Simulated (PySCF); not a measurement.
# C2H10AlAs: core binding energies at several levels of theory


Computed with PySCF 2.14.0, with density-fitted response routines of our own, on a single molecule in the gas phase. Atoms are numbered from 0 throughout.

## 1. The starting structure

14 atoms, charge 0, multiplicity 1; geometry from: GFN2-xTB. The atoms were then displaced at random by about 0.01 Å, so the start is not that level's minimum.

Bonds of the start (Å): C0–C1 1.51, C1–As2 1.95, As2–Al3 2.63, C0–H4 1.07, C0–H5 1.12, C0–H6 1.09, C1–H7 1.10, C1–H8 1.08, As2–H9 1.49, As2–H10 1.52, Al3–H11 1.54, Al3–H12 1.60, Al3–H13 1.60.

## 2. Optimising the geometry at PBE0-D3(BJ)/def2-SVP

What the job is given:

```
{"job": {"xc": "PBE0", "basis": "def2-SVP", "d3": "d3bj", "grid": 1, "shake": 0.01, "kind": "geom"}, "charge": 0, "multiplicity": 1}
C     -2.016960    -0.212720     0.017750
C     -0.700250     0.458070    -0.300580
As     0.776060    -0.158970     0.814430
Al     2.409190     0.140660    -1.222380
H     -1.983910    -1.273870    -0.137460
H     -2.821520     0.207290    -0.641540
H     -2.317290     0.004610     1.047750
H     -0.748300     1.556460    -0.195330
H     -0.405250     0.271200    -1.320400
H      0.357060    -1.587160     0.916360
H      0.140070     0.135290     2.159350
H      3.811660    -0.010960    -0.604090
H      1.814440     1.570910    -1.633510
H      1.677860    -1.115880    -1.883170
```

The run is started by

```console
> OMP_NUM_THREADS=1 python probes_run.py task.json out
```

This one command runs all jobs of the session in turn.

What it wrote:

```text
step   0  E = -2559.59923091  max force = 0.029852
step   1  E = -2559.60503179  max force = 0.014475
step   2  E = -2559.60826167  max force = 0.014205
step   3  E = -2559.61109449  max force = 0.005956
step   4  E = -2559.61204899  max force = 0.003223
step   5  E = -2559.61292059  max force = 0.003464
step   6  E = -2559.61315291  max force = 0.002897
step   7  E = -2559.61339868  max force = 0.002288
step   8  E = -2559.61350246  max force = 0.001372
step   9  E = -2559.61356638  max force = 0.000787
step  10  E = -2559.61361074  max force = 0.001126
step  11  E = -2559.61366340  max force = 0.001012
step  12  E = -2559.61370699  max force = 0.000697
step  13  E = -2559.61372596  max force = 0.000527
step  14  E = -2559.61372881  max force = 0.000310
optimisation converged
```

Wall time 83 s (1 thread of Arm Neoverse V2, shared host); peak memory 0.54 GiB.

The steps of the relaxation:

```csv
step,energy from step 0 (eV),largest force component (eV/Å)
0,0.0000,1.5351
1,-0.1578,0.7443
2,-0.2457,0.7305
3,-0.3228,0.3063
4,-0.3488,0.1657
5,-0.3725,0.1781
6,-0.3788,0.1490
7,-0.3855,0.1177
8,-0.3883,0.0706
9,-0.3901,0.0405
10,-0.3913,0.0579
11,-0.3927,0.0520
12,-0.3939,0.0358
13,-0.3944,0.0271
14,-0.3945,0.0159
```

Close pairs (by a distance rule), those that changed most:

| bond | before (Å) | after (Å) | change (Å) |
| --- | --- | --- | --- |
| Al3–H11 | 1.540 | 1.601 | +0.060 |
| As2–Al3 | 2.628 | 2.589 | -0.039 |
| C0–H4 | 1.073 | 1.101 | +0.028 |
| C1–H8 | 1.078 | 1.102 | +0.024 |
| As2–H9 | 1.492 | 1.513 | +0.022 |
| C0–H5 | 1.122 | 1.101 | -0.020 |
| Al3–H13 | 1.597 | 1.605 | +0.008 |
| C0–H6 | 1.095 | 1.101 | +0.006 |

The next job starts from the end point, and lists it.

| at the end point | value |
| --- | --- |
| rotational constants (GHz, main isotopes) | 9.099, 1.473, 1.331 |
| dipole moment (D) | 5.16 |

## 3. X-ray photoelectron lines: SCAN, X2C

What the job is given:

```
{"job": {"kind": "xps"}, "charge": 0, "multiplicity": 1}
C     -2.266537    -0.136182     0.327574
C     -1.044279     0.209071    -0.503119
As     0.670661    -0.287695     0.287244
Al     2.765243     0.281493    -1.123314
H     -2.341702    -1.219270     0.508935
H     -3.186444     0.178158    -0.189980
H     -2.249049     0.367232     1.306329
H     -0.969850     1.290366    -0.698948
H     -1.063765    -0.283779    -1.488104
H      0.396333    -1.726297     0.668674
H      0.523607     0.308006     1.670423
H      3.926079    -0.216224    -0.140266
H      2.460163     1.854200    -1.226421
H      2.372405    -0.634181    -2.381802
```

Level: delta-SCF UKS SCAN, pcX-2 on the ionised atom, pcseg-1 elsewhere, spin-free X2C.

What it wrote:

```text
ground state, core basis on atom 0 (C), 154 functions
  cycle   1  E = -2580.36191401  |g| = 3.91e-01
  cycle   2  E = -2580.33171329  |g| = 5.17e-01
  cycle   3  E = -2580.40599779  |g| = 7.06e-02
  cycle   4  E = -2580.40764732  |g| = 2.46e-02
  cycle   5  E = -2580.40780676  |g| = 7.16e-03
  cycle   6  E = -2580.40782186  |g| = 1.43e-03
  cycle   7  E = -2580.40782304  |g| = 5.04e-04
  cycle   8  E = -2580.40782180  |g| = 9.69e-05
  E(ground) = -2580.34397325 Eh
hole in C 1s of atom 0
  cycle   1  E = -2569.14001536  |g| = 1.50e+00
  cycle   2  E = -2562.97959300  |g| = 2.88e+00
  cycle   3  E = -2569.39391498  |g| = 5.70e-01
  cycle   4  E = -2569.63132266  |g| = 3.47e-01
  cycle   5  E = -2569.68978538  |g| = 1.43e-01
  cycle   6  E = -2569.70044146  |g| = 3.08e-02
  cycle   7  E = -2569.70114208  |g| = 9.17e-03
  cycle   8  E = -2569.70120287  |g| = 2.97e-03
  cycle   9  E = -2569.70120962  |g| = 1.46e-03
  cycle  10  E = -2569.70121376  |g| = 5.58e-04
  cycle  11  E = -2569.70121282  |g| = 2.05e-04
  E(ion) = -2569.63685297 Eh   <S^2> = 0.7681   hole on atom = 1.000   binding energy = 291.356 eV
ground state, core basis on atom 1 (C), 154 functions
  cycle   1  E = -2580.40955591  |g| = 5.86e-02
  cycle   2  E = -2580.40951227  |g| = 2.38e-02
  cycle   3  E = -2580.40954388  |g| = 2.09e-02
  cycle   4  E = -2580.40965001  |g| = 2.78e-03
  cycle   5  E = -2580.40965124  |g| = 4.15e-04
  E(ground) = -2580.34594631 Eh
hole in C 1s of atom 1
  cycle   1  E = -2569.11897231  |g| = 1.51e+00
  cycle   2  E = -2566.02157743  |g| = 2.60e+00
  cycle   3  E = -2569.55702259  |g| = 4.12e-01
  cycle   4  E = -2569.58828926  |g| = 3.59e-01
  cycle   5  E = -2569.69884811  |g| = 8.70e-02
  cycle   6  E = -2569.70374025  |g| = 2.76e-02
  cycle   7  E = -2569.70424779  |g| = 6.72e-03
  cycle   8  E = -2569.70428432  |g| = 2.19e-03
  cycle   9  E = -2569.70428776  |g| = 1.30e-03
  cycle  10  E = -2569.70428947  |g| = 4.25e-04
  E(ion) = -2569.63968545 Eh   <S^2> = 0.7715   hole on atom = 1.000   binding energy = 291.332 eV
ground state, core basis on atom 3 (Al), 165 functions
  cycle   1  E = -2580.47555147  |g| = 2.41e-01
  cycle   2  E = -2580.47566930  |g| = 3.93e-02
  cycle   3  E = -2580.47570395  |g| = 2.38e-02
  cycle   4  E = -2580.47575963  |g| = 5.09e-03
  cycle   5  E = -2580.47576641  |g| = 5.48e-04
  cycle   6  E = -2580.47576834  |g| = 2.65e-04
  E(ground) = -2580.37620334 Eh
hole in Al 1s of atom 3
  cycle   1  E = -2521.93137281  |g| = 3.97e+00
  cycle   2  E = -2522.19258386  |g| = 1.95e+00
  cycle   3  E = -2522.76127666  |g| = 5.07e-01
  cycle   4  E = -2522.89504216  |g| = 2.70e-01
  cycle   5  E = -2522.94215591  |g| = 7.91e-02
  cycle   6  E = -2522.94521298  |g| = 2.62e-02
  cycle   7  E = -2522.94560777  |g| = 7.76e-03
  cycle   8  E = -2522.94564749  |g| = 1.98e-03
  cycle   9  E = -2522.94564907  |g| = 6.64e-04
  cycle  10  E = -2522.94564974  |g| = 1.09e-04
  E(ion) = -2522.84941147 Eh   <S^2> = 0.7522   hole on atom = 1.000   binding energy = 1565.384 eV
hole in Al 2p of atom 3
  cycle   1  E = -2577.26749004  |g| = 1.07e+00
  cycle   2  E = -2577.24338380  |g| = 8.92e-01
  cycle   3  E = -2577.53022286  |g| = 1.82e-01
  cycle   4  E = -2577.55094374  |g| = 9.24e-02
  cycle   5  E = -2577.55521557  |g| = 3.55e-02
  cycle   6  E = -2577.55596917  |g| = 9.45e-03
  cycle   7  E = -2577.55601928  |g| = 3.06e-03
  cycle   8  E = -2577.55602438  |g| = 5.67e-04
  cycle   9  E = -2577.55602520  |g| = 2.62e-04
  E(ion) = -2577.46320199 Eh   <S^2> = 0.7526   hole on atom = 1.003   binding energy = 79.267 eV
  2p3/2 = 78.871 eV   2p1/2 = 79.390 eV
```

Wall time 20 s (1 thread of Arm Neoverse V2, shared host); peak memory 0.53 GiB.

The holes in one table. −ε is the ground-state orbital energy:

```
       hole  stands for                  environment  ΔSCF (eV; 2p as the shell's mean)  −ε (eV)   ⟨S²⟩
  C1s on C0          C0                methyl carbon                             291.36    274.3  0.768
  C1s on C1          C1         sp3 CH2 bonded to As                             291.33    274.9  0.772
Al1s on Al3         Al3  aluminium bonded to As, 3 H                            1565.38   1517.0  0.752
Al2p on Al3         Al3  aluminium bonded to As, 3 H                              79.04     69.6  0.753
```

With the spin-orbit splitting: Al3 2p3/2 78.87, 2p1/2 79.39 eV. The table gives each 2p level as the mean over the whole 2p shell (two parts 2p3/2, one part 2p1/2), which differs a little from the single hole in the log.

## 4. X-ray photoelectron lines: B3LYP, X2C

Settings changed since step 3:

```diff
@@ -1,2 +1,2 @@
-{"job": {"kind": "xps"}, "charge": 0, "multiplicity": 1}
+{"job": {"kind": "xps", "xc": "B3LYP"}, "charge": 0, "multiplicity": 1}
 C     -2.266537    -0.136182     0.327574
```

With the program's defaults for keys left out, this is: delta-SCF UKS B3LYP, pcX-2 on the ionised atom, pcseg-1 elsewhere, spin-free X2C.

What it wrote:

```text
ground state, core basis on atom 0 (C), 154 functions
  cycle   1  E = -2580.24750547  |g| = 3.13e-01
  cycle   2  E = -2580.24360427  |g| = 3.57e-01
  cycle   3  E = -2580.27751503  |g| = 5.23e-02
  cycle   4  E = -2580.27830428  |g| = 1.86e-02
  cycle   5  E = -2580.27839308  |g| = 4.41e-03
  cycle   6  E = -2580.27839755  |g| = 9.38e-04
  cycle   7  E = -2580.27839717  |g| = 1.17e-04
  E(ground) = -2580.28141551 Eh
hole in C 1s of atom 0
  cycle   1  E = -2569.01439732  |g| = 1.51e+00
  cycle   2  E = -2567.52113568  |g| = 2.15e+00
  cycle   3  E = -2569.48863757  |g| = 3.27e-01
  cycle   4  E = -2569.54324256  |g| = 2.06e-01
  cycle   5  E = -2569.56578209  |g| = 5.98e-02
  cycle   6  E = -2569.56758716  |g| = 1.14e-02
  cycle   7  E = -2569.56767981  |g| = 3.34e-03
  cycle   8  E = -2569.56769164  |g| = 1.39e-03
  cycle   9  E = -2569.56769433  |g| = 6.22e-04
  cycle  10  E = -2569.56769326  |g| = 1.30e-04
  E(ion) = -2569.57073332 Eh   <S^2> = 0.7599   hole on atom = 1.000   binding energy = 291.453 eV
ground state, core basis on atom 1 (C), 154 functions
  cycle   1  E = -2580.27969810  |g| = 4.23e-02
  cycle   2  E = -2580.27966225  |g| = 1.88e-02
  cycle   3  E = -2580.27967404  |g| = 1.71e-02
  cycle   4  E = -2580.27974881  |g| = 1.06e-03
  cycle   5  E = -2580.27974949  |g| = 1.93e-04
  E(ground) = -2580.28279272 Eh
hole in C 1s of atom 1
  cycle   1  E = -2568.99468511  |g| = 1.52e+00
  cycle   2  E = -2567.75823733  |g| = 2.09e+00
  cycle   3  E = -2569.50200830  |g| = 3.32e-01
  cycle   4  E = -2569.56111938  |g| = 1.24e-01
  cycle   5  E = -2569.57152777  |g| = 3.17e-02
  cycle   6  E = -2569.57205210  |g| = 4.71e-03
  cycle   7  E = -2569.57207179  |g| = 1.94e-03
  cycle   8  E = -2569.57207571  |g| = 7.72e-04
  cycle   9  E = -2569.57207619  |g| = 4.15e-04
  E(ion) = -2569.57502724 Eh   <S^2> = 0.7620   hole on atom = 1.000   binding energy = 291.373 eV
ground state, core basis on atom 3 (Al), 165 functions
  cycle   1  E = -2580.32018666  |g| = 1.38e-01
  cycle   2  E = -2580.32023230  |g| = 3.42e-02
  cycle   3  E = -2580.32022838  |g| = 2.56e-02
  cycle   4  E = -2580.32036350  |g| = 7.50e-03
  cycle   5  E = -2580.32037591  |g| = 2.67e-04
  E(ground) = -2580.32348400 Eh
hole in Al 1s of atom 3
  cycle   1  E = -2521.80235018  |g| = 4.02e+00
  cycle   2  E = -2522.17283117  |g| = 1.90e+00
  cycle   3  E = -2522.71594165  |g| = 4.32e-01
  cycle   4  E = -2522.80506556  |g| = 1.98e-01
  cycle   5  E = -2522.83027941  |g| = 5.33e-02
  cycle   6  E = -2522.83175619  |g| = 1.11e-02
  cycle   7  E = -2522.83183023  |g| = 2.97e-03
  cycle   8  E = -2522.83183554  |g| = 5.69e-04
  cycle   9  E = -2522.83183596  |g| = 1.74e-04
  E(ion) = -2522.83493080 Eh   <S^2> = 0.7519   hole on atom = 1.000   binding energy = 1564.343 eV
hole in Al 2p of atom 3
  cycle   1  E = -2577.11872340  |g| = 1.08e+00
  cycle   2  E = -2577.16417043  |g| = 8.28e-01
  cycle   3  E = -2577.39370525  |g| = 1.24e-01
  cycle   4  E = -2577.40253415  |g| = 6.81e-02
  cycle   5  E = -2577.40501454  |g| = 2.03e-02
  cycle   6  E = -2577.40527044  |g| = 2.87e-03
  cycle   7  E = -2577.40527564  |g| = 7.14e-04
  cycle   8  E = -2577.40527572  |g| = 3.00e-04
  E(ion) = -2577.40835215 Eh   <S^2> = 0.7524   hole on atom = 1.003   binding energy = 79.325 eV
  2p3/2 = 79.066 eV   2p1/2 = 79.508 eV
```

It took 27 s on 1 thread of Arm Neoverse V2, shared host; peak memory 0.65 GiB.

The holes in one table. −ε is the ground-state orbital energy:

```
       hole  stands for                  environment  ΔSCF (eV; 2p as the shell's mean)  −ε (eV)   ⟨S²⟩
  C1s on C0          C0                methyl carbon                             291.45    277.6  0.760
  C1s on C1          C1         sp3 CH2 bonded to As                             291.37    278.2  0.762
Al1s on Al3         Al3  aluminium bonded to As, 3 H                            1564.34   1526.2  0.752
Al2p on Al3         Al3  aluminium bonded to As, 3 H                              79.21     71.8  0.752
```

With the spin-orbit splitting: Al3 2p3/2 79.07, 2p1/2 79.51 eV. The table gives each 2p level as the mean over the whole 2p shell (two parts 2p3/2, one part 2p1/2), which differs a little from the single hole in the log.

## 5. Core holes by ΔSCF: PBE0, X2C

Settings changed since step 4:

```diff
@@ -1,2 +1,2 @@
-{"job": {"kind": "xps", "xc": "B3LYP"}, "charge": 0, "multiplicity": 1}
+{"job": {"kind": "xps", "xc": "PBE0"}, "charge": 0, "multiplicity": 1}
 C     -2.266537    -0.136182     0.327574
```

Method: delta-SCF UKS PBE0, pcX-2 on the ionised atom, pcseg-1 elsewhere, spin-free X2C.

What it wrote:

```text
ground state, core basis on atom 0 (C), 154 functions
  cycle   1  E = -2579.67746502  |g| = 2.66e-01
  cycle   2  E = -2579.68184223  |g| = 2.64e-01
  cycle   3  E = -2579.70032586  |g| = 4.34e-02
  cycle   4  E = -2579.70085070  |g| = 1.52e-02
  cycle   5  E = -2579.70091233  |g| = 3.36e-03
  cycle   6  E = -2579.70091455  |g| = 8.09e-04
  cycle   7  E = -2579.70091684  |g| = 9.73e-05
  E(ground) = -2579.70356410 Eh
hole in C 1s of atom 0
  cycle   1  E = -2568.45822378  |g| = 1.51e+00
  cycle   2  E = -2568.02437089  |g| = 1.63e+00
  cycle   3  E = -2568.97844241  |g| = 2.62e-01
  cycle   4  E = -2569.00658628  |g| = 8.51e-02
  cycle   5  E = -2569.01020488  |g| = 2.84e-02
  cycle   6  E = -2569.01061440  |g| = 4.39e-03
  cycle   7  E = -2569.01063000  |g| = 1.90e-03
  cycle   8  E = -2569.01063317  |g| = 6.84e-04
  cycle   9  E = -2569.01063507  |g| = 2.13e-04
  E(ion) = -2569.01330418 Eh   <S^2> = 0.7630   hole on atom = 1.000   binding energy = 290.897 eV
ground state, core basis on atom 1 (C), 154 functions
  cycle   1  E = -2579.70300750  |g| = 5.83e-02
  cycle   2  E = -2579.70299151  |g| = 1.62e-02
  cycle   3  E = -2579.70298575  |g| = 1.68e-02
  cycle   4  E = -2579.70305481  |g| = 1.21e-03
  cycle   5  E = -2579.70305651  |g| = 1.68e-04
  E(ground) = -2579.70573281 Eh
hole in C 1s of atom 1
  cycle   1  E = -2568.43644001  |g| = 1.52e+00
  cycle   2  E = -2567.56329111  |g| = 1.89e+00
  cycle   3  E = -2568.95577327  |g| = 3.15e-01
  cycle   4  E = -2569.00721492  |g| = 9.21e-02
  cycle   5  E = -2569.01258358  |g| = 2.28e-02
  cycle   6  E = -2569.01286191  |g| = 4.01e-03
  cycle   7  E = -2569.01287866  |g| = 1.87e-03
  cycle   8  E = -2569.01288413  |g| = 7.92e-04
  cycle   9  E = -2569.01288521  |g| = 3.58e-04
  E(ion) = -2569.01548557 Eh   <S^2> = 0.7661   hole on atom = 1.000   binding energy = 290.896 eV
ground state, core basis on atom 3 (Al), 165 functions
  cycle   1  E = -2579.74211213  |g| = 1.77e-01
  cycle   2  E = -2579.74210132  |g| = 2.99e-02
  cycle   3  E = -2579.74201917  |g| = 3.19e-02
  cycle   4  E = -2579.74227622  |g| = 4.09e-03
  cycle   5  E = -2579.74228290  |g| = 1.61e-04
  E(ground) = -2579.74505350 Eh
hole in Al 1s of atom 3
  cycle   1  E = -2521.25640292  |g| = 4.02e+00
  cycle   2  E = -2521.74798815  |g| = 1.77e+00
  cycle   3  E = -2522.20756221  |g| = 3.64e-01
  cycle   4  E = -2522.26984673  |g| = 1.59e-01
  cycle   5  E = -2522.28603364  |g| = 3.93e-02
  cycle   6  E = -2522.28683220  |g| = 7.84e-03
  cycle   7  E = -2522.28686963  |g| = 2.05e-03
  cycle   8  E = -2522.28687274  |g| = 4.14e-04
  E(ion) = -2522.28962244 Eh   <S^2> = 0.7520   hole on atom = 1.000   binding energy = 1563.442 eV
hole in Al 2p of atom 3
  cycle   1  E = -2576.55447791  |g| = 1.07e+00
  cycle   2  E = -2576.64639686  |g| = 7.55e-01
  cycle   3  E = -2576.83252135  |g| = 1.05e-01
  cycle   4  E = -2576.83879119  |g| = 5.74e-02
  cycle   5  E = -2576.84057458  |g| = 1.59e-02
  cycle   6  E = -2576.84073337  |g| = 2.27e-03
  cycle   7  E = -2576.84073476  |g| = 6.74e-04
  cycle   8  E = -2576.84073646  |g| = 2.79e-04
  E(ion) = -2576.84346556 Eh   <S^2> = 0.7532   hole on atom = 1.003   binding energy = 78.956 eV
  2p3/2 = 78.702 eV   2p1/2 = 79.140 eV
```

Wall time 26 s (1 thread of Arm Neoverse V2, shared host); peak memory 0.71 GiB.

The holes in one table. −ε is the ground-state orbital energy:

| hole | stands for | environment | ΔSCF (eV; 2p as the shell's mean) | −ε (eV) | ⟨S²⟩ |
| --- | --- | --- | --- | --- | --- |
| C1s on C0 | C0 | methyl carbon | 290.90 | 279.0 | 0.763 |
| C1s on C1 | C1 | sp3 CH2 bonded to As | 290.90 | 279.6 | 0.766 |
| Al1s on Al3 | Al3 | aluminium bonded to As, 3 H | 1563.44 | 1529.5 | 0.752 |
| Al2p on Al3 | Al3 | aluminium bonded to As, 3 H | 78.85 | 72.4 | 0.753 |

With the spin-orbit splitting: Al3 2p3/2 78.70, 2p1/2 79.14 eV. The table gives each 2p level as the mean over the whole 2p shell (two parts 2p3/2, one part 2p1/2), which differs a little from the single hole in the log.

## 6. Core holes by ΔSCF: PBE, X2C

Settings changed since step 5:

```diff
@@ -1,2 +1,2 @@
-{"job": {"kind": "xps", "xc": "PBE0"}, "charge": 0, "multiplicity": 1}
+{"job": {"kind": "xps", "xc": "PBE"}, "charge": 0, "multiplicity": 1}
 C     -2.266537    -0.136182     0.327574
```

With the program's defaults for keys left out, this is: delta-SCF UKS PBE, pcX-2 on the ionised atom, pcseg-1 elsewhere, spin-free X2C.

What it wrote:

```text
ground state, core basis on atom 0 (C), 154 functions
  cycle   1  E = -2579.54597418  |g| = 4.14e-01
  cycle   2  E = -2579.48494739  |g| = 6.35e-01
  cycle   3  E = -2579.59739035  |g| = 8.83e-02
  cycle   4  E = -2579.59997023  |g| = 3.16e-02
  cycle   5  E = -2579.60021843  |g| = 7.03e-03
  cycle   6  E = -2579.60023530  |g| = 1.65e-03
  cycle   7  E = -2579.60023743  |g| = 3.28e-04
  E(ground) = -2579.60377307 Eh
hole in C 1s of atom 0
  cycle   1  E = -2568.37001335  |g| = 1.52e+00
  cycle   2  E = -2561.32050129  |g| = 3.19e+00
  cycle   3  E = -2568.61699733  |g| = 5.58e-01
  cycle   4  E = -2568.79330046  |g| = 4.69e-01
  cycle   5  E = -2568.91091494  |g| = 1.47e-01
  cycle   6  E = -2568.92278499  |g| = 4.47e-02
  cycle   7  E = -2568.92420088  |g| = 1.10e-02
  cycle   8  E = -2568.92428828  |g| = 2.84e-03
  cycle   9  E = -2568.92429725  |g| = 8.35e-04
  cycle  10  E = -2568.92429789  |g| = 2.12e-04
  E(ion) = -2568.92786928 Eh   <S^2> = 0.7605   hole on atom = 1.000   binding energy = 290.506 eV
ground state, core basis on atom 1 (C), 154 functions
  cycle   1  E = -2579.60161686  |g| = 7.24e-02
  cycle   2  E = -2579.60149934  |g| = 2.65e-02
  cycle   3  E = -2579.60131415  |g| = 3.74e-02
  cycle   4  E = -2579.60167621  |g| = 2.51e-03
  cycle   5  E = -2579.60167914  |g| = 4.71e-04
  E(ground) = -2579.60525470 Eh
hole in C 1s of atom 1
  cycle   1  E = -2568.34891007  |g| = 1.53e+00
  cycle   2  E = -2562.82549797  |g| = 3.11e+00
  cycle   3  E = -2568.74638245  |g| = 4.07e-01
  cycle   4  E = -2568.48136363  |g| = 6.75e-01
  cycle   5  E = -2568.91403781  |g| = 1.18e-01
  cycle   6  E = -2568.92357090  |g| = 6.18e-02
  cycle   7  E = -2568.92669139  |g| = 1.53e-02
  cycle   8  E = -2568.92684996  |g| = 2.86e-03
  cycle   9  E = -2568.92685278  |g| = 1.09e-03
  cycle  10  E = -2568.92685439  |g| = 2.52e-04
  E(ion) = -2568.93033258 Eh   <S^2> = 0.7630   hole on atom = 1.000   binding energy = 290.479 eV
ground state, core basis on atom 3 (Al), 165 functions
  cycle   1  E = -2579.64170923  |g| = 2.27e-01
  cycle   2  E = -2579.64158596  |g| = 4.37e-02
  cycle   3  E = -2579.64110673  |g| = 5.58e-02
  cycle   4  E = -2579.64187140  |g| = 1.24e-02
  cycle   5  E = -2579.64190285  |g| = 7.61e-04
  cycle   6  E = -2579.64190511  |g| = 1.95e-04
  E(ground) = -2579.64560607 Eh
hole in Al 1s of atom 3
  cycle   1  E = -2521.18070865  |g| = 4.04e+00
  cycle   2  E = -2521.12564984  |g| = 2.22e+00
  cycle   3  E = -2521.89023750  |g| = 6.71e-01
  cycle   4  E = -2522.12041720  |g| = 3.85e-01
  cycle   5  E = -2522.21125644  |g| = 1.31e-01
  cycle   6  E = -2522.22020633  |g| = 3.24e-02
  cycle   7  E = -2522.22081970  |g| = 1.13e-02
  cycle   8  E = -2522.22089880  |g| = 2.25e-03
  cycle   9  E = -2522.22090233  |g| = 7.35e-04
  cycle  10  E = -2522.22090220  |g| = 1.43e-04
  E(ion) = -2522.22458573 Eh   <S^2> = 0.7516   hole on atom = 1.000   binding energy = 1562.506 eV
hole in Al 2p of atom 3
  cycle   1  E = -2576.45708703  |g| = 1.08e+00
  cycle   2  E = -2576.28626805  |g| = 1.05e+00
  cycle   3  E = -2576.70461123  |g| = 2.27e-01
  cycle   4  E = -2576.73861721  |g| = 1.20e-01
  cycle   5  E = -2576.74564054  |g| = 4.70e-02
  cycle   6  E = -2576.74709207  |g| = 8.45e-03
  cycle   7  E = -2576.74713656  |g| = 1.79e-03
  cycle   8  E = -2576.74714008  |g| = 7.90e-04
  cycle   9  E = -2576.74713932  |g| = 1.06e-04
  E(ion) = -2576.75079270 Eh   <S^2> = 0.7522   hole on atom = 1.003   binding energy = 78.772 eV
  2p3/2 = 78.493 eV   2p1/2 = 78.947 eV
```

Run time: 13 s. Hardware: 1 thread of Arm Neoverse V2, shared host; peak memory 0.61 GiB.

The holes in one table. −ε is the ground-state orbital energy:

| hole | stands for | environment | ΔSCF (eV; 2p as the shell's mean) | −ε (eV) | ⟨S²⟩ |
| --- | --- | --- | --- | --- | --- |
| C1s on C0 | C0 | methyl carbon | 290.51 | 269.7 | 0.761 |
| C1s on C1 | C1 | sp3 CH2 bonded to As | 290.48 | 270.3 | 0.763 |
| Al1s on Al3 | Al3 | aluminium bonded to As, 3 H | 1562.51 | 1508.3 | 0.752 |
| Al2p on Al3 | Al3 | aluminium bonded to As, 3 H | 78.64 | 67.6 | 0.752 |

With the spin-orbit splitting: Al3 2p3/2 78.49, 2p1/2 78.95 eV. The table gives each 2p level as the mean over the whole 2p shell (two parts 2p3/2, one part 2p1/2), which differs a little from the single hole in the log.

(Part 1 of 2 ends here.)
